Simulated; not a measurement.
**AcC (zincblende): a single-point run**

The task is a single-point run on AcC (zincblende). The structure is shown as the input types it.

Method: DFT PBEsol, scalar-relativistic, plane waves, PAW.

1 further run of the same task is left out (it didn't finish).

## (1) The system as given

It takes space group F-43m (No. 216, cubic). Conventional cell: a = 5.946 Å, b = 5.946 Å, c = 5.946 Å, α = 90.00°, β = 90.00°, γ = 90.00°. Ac (site symmetry -43m) is surrounded by 4 C at 2.57 Å. C (site symmetry -43m) is surrounded by 4 Ac at 2.57 Å.

As a file:

```cif
data_structure
_symmetry_space_group_name_H-M 'P 1'
_symmetry_Int_Tables_number 1
_cell_length_a 4.2043
_cell_length_b 4.2043
_cell_length_c 4.2043
_cell_angle_alpha 60.000
_cell_angle_beta 60.000
_cell_angle_gamma 60.000
_cell_volume 52.55
loop_
_atom_site_label
_atom_site_type_symbol
_atom_site_fract_x
_atom_site_fract_y
_atom_site_fract_z
_atom_site_occupancy
Ac1 Ac 0.00000 0.00000 0.00000 1
C1 C 0.25000 0.25000 0.25000 1
```

## (2) The calculation

The input, input.yaml:

```yaml
crystal:
  lattice:
    - [0.0, 2.9729238183, 2.9729238183]
    - [2.9729238183, 0.0, 2.9729238183]
    - [2.9729238183, 2.9729238183, 0.0]
  atoms:
    - { symbol: Ac, position: [0.0, 0.0, 0.0] }
    - { symbol: C, position: [0.25, 0.25, 0.25] }
basis:
  ecutwfc: "120 eV"
  ecutrho_ratio: 5
kpoints:
  mp_grid: { grid: [10, 10, 10] }
hamiltonian:
  xc: pbesol
scf:
  occupations: { method: gaussian, width: 0.05 }
  max_iter: 75
output:
  forces: true
  stress: true
```

The run is started by

```console
dft run input.yaml --threads 4 --pin off --max-ram 4096MiB --backend cpu --events-out ev --progress --plain --runs-dir out
```

The program printed, shortened:

```text
Warning: basis.ecutwfc = 120 eV is below the records' recommended 590 eV, and the density's cutoff is lower with it unless basis.ecutrho_ratio is high enough to keep the records' density cutoff: compare with a run at a higher cutoff
Warning: basis.ecutrho_ratio = 5 (ecutrho = 600 eV) is below the records' recommended 2950 eV
Warning: RAYON_NUM_THREADS=4 ignored (pool sized by the plan → 4); use --threads N
[...]
Pseudopotentials: kind: paw
Pseudopotential: Ac, paw, valence charge 21, recommended cutoff 590 eV (normal), Ac.paw
Pseudopotential: C, paw, valence charge 4, recommended cutoff 420 eV (normal), C.paw
Functional definition: PBEsol
[...]
Crystal: 2 atoms, lattice volume = 52.551 Å³
Basis set: ecut = 120 eV, 169 PW (Γ), exchange–correlation on 36×36×36 points (8 copies of the dense FFT grid, shifted against one another)
Bands: 17, of which v1, the nominal top of the filled ones, is band 13 counted from 1 (12 counted from 0)
Symmetry: 24 space group operations
Space group: F-43m (ITA 216), of the structure as read, at distance tolerance 3.7e-5 Å
k-points: 47 of 1000 (time reversal used)
[...]
SCF iter   1: F=—  HF=-15553.644361 eV  |F-HF|=—  |Δ(HF+E_count)|=         —  Δρ=8.87e-1  dr2=2.50e2  ethr=3.10e-3  ⟨swp⟩=5.3  Hψ=3587  notcnv=0
[...]
SCF iter  10: F=-15401.550750 eV  HF=-15401.550750 eV  |F-HF|=6.30e-8  |Δ(HF+E_count)|=   2.04e-7  Δρ=1.17e-5  dr2=9.74e-8  ethr=4.00e-10  ⟨swp⟩=2.6  Hψ=2501  notcnv=0
[...]
SCF converged after 10 iterations
Free energy (F): -15401.550750 eV
[...]
E sigma→0 (E₀):  -15401.547669 eV
Entropy (-TS):   -0.006163 eV (-3.081 meV/atom)
Fermi energy:    11.994630 eV
[...]
--- Forces (eV/Å), atoms counted from 1 ---
  atom   1  Ac     0.00000000    -0.00000000    -0.00000000
  atom   2  C     -0.00000000     0.00000000     0.00000000
[...]
--- Stress (GPa, compression-positive) ---
      -71.588532      -0.000000       0.000000
       -0.000000     -71.588532       0.000000
       -0.000000       0.000000     -71.588532
  P = ⅓ Tr σ = -71.5885 GPa (-715.885 kbar)
```

It took 0.56 s on 4 threads of Arm Neoverse V2, shared host; peak memory 0.26 GiB.

## (3) Checking the result

This run ends as converged, with warnings (cutoff below recommended). It gives a pressure of -72 GPa, which is large.

Look at the input: basis.ecutwfc is 120 eV. The cutoff lies far under what these potentials need. The potentials' recommended cutoff is 590 eV.

Run again and compare: set basis.ecutwfc to 600.

## (4) A check with that setting changed

Other changes include scf.max_iter, output requests.

Changes to input.yaml since step 2:

```diff
@@ -9,3 +9,3 @@
 basis:
-  ecutwfc: "120 eV"
+  ecutwfc: 600
   ecutrho_ratio: 5
@@ -17,3 +17,2 @@
   occupations: { method: gaussian, width: 0.05 }
-  max_iter: 75
 output:
@@ -21 +20,2 @@
   stress: true
+  eigenvalues: true
```

The run is started by

```console
dft run input.yaml --threads 4 --pin off --max-ram 4096MiB --backend cpu --events-out ev --progress --plain --runs-dir out
```

The main lines of its log:

```text
[...]
Basis set: ecut = 600 eV, 1807 PW (Γ), exchange–correlation on 80×80×80 points (8 copies of the dense FFT grid, shifted against one another)
[...]
k-points: 47 of 1000 (time reversal used)
[...]
SCF iter   1: F=—  HF=-16104.177337 eV  |F-HF|=—  |Δ(HF+E_count)|=         —  Δρ=4.72e-2  dr2=2.51e0  ethr=3.10e-3  ⟨swp⟩=9.8  Hψ=5709  notcnv=0
preconditioner: auto → Kerker (q_TF=auto, 2.411 Å⁻¹)  [metal: Δε(μ)=0.016 eV  Ē_g=11.896 eV  σ=0.050 eV  W_gap=0.18  n_scr=14 (ndim 8)  ℏωp=18.5 eV  f_vac=0.000  D(μ)=4.25/eV (n_scr^D=58)]
SCF iter   2: F=—  HF=-16103.715133 eV  |F-HF|=—  |Δ(HF+E_count)|=   4.62e-1  Δρ=2.17e-2  dr2=5.16e-1  ethr=3.10e-3  ⟨swp⟩=2.4  Hψ=1549  notcnv=0  defer=11
[...]
SCF iter   7: F=—  HF=-16103.585884 eV  |F-HF|=—  |Δ(HF+E_count)|=   4.90e-6  Δρ=2.63e-5  dr2=7.53e-7  ethr=2.03e-8  ⟨swp⟩=2.1  Hψ=957  notcnv=0  defer=13
SCF iter   8: F=-16103.585884 eV  HF=-16103.585884 eV  |F-HF|=1.62e-8  |Δ(HF+E_count)|=   1.13e-7  Δρ=9.36e-6  dr2=7.32e-8  ethr=4.00e-10  ⟨swp⟩=6.9  Hψ=4474  notcnv=0
[...]
SCF converged after 8 iterations
Free energy (F): -16103.585884 eV
[...]
E sigma→0 (E₀):  -16103.583792 eV
[...]
Fermi energy:    10.516681 eV
[...]
  P = ⅓ Tr σ = 0.0001 GPa (0.001 kbar)
[...]
```

Wall time 2.6 s (4 threads of Arm Neoverse V2, shared host); peak memory 0.5 GiB.

| run | ending | energy change | pressure (GPa) | gap (eV) | force (eV/Å) | cycles | time |
| --- | --- | --- | --- | --- | --- | --- | --- |
| first try | converged | +351.02 eV/atom | -71.6 | 0.00 | 0.00 | 10 | 0.56 s |
| second try | converged | 0 | 0.0 | 0.00 | 0.00 | 8 | 2.6 s |

## (5) Outcome

```
                           quantity                      value
                          first try   converged, 10 SCF cycles
                 fault in the input         cutoff far too low
                         second try    converged, 8 SCF cycles
energy (zero set by the potentials)             -16103.5859 eV
                           pressure                   0.00 GPa
                    gap on the mesh  none (metal on this mesh)
                      largest force                 0.000 eV/Å
```

**Reading.** Both runs converge, but the first lies +351.02 eV/atom from the second; on mending, the pressure goes from -71.6 to 0.0 GPa. The second, on usual settings, is the one to trust of the two, though its own convergence isn't tested here.
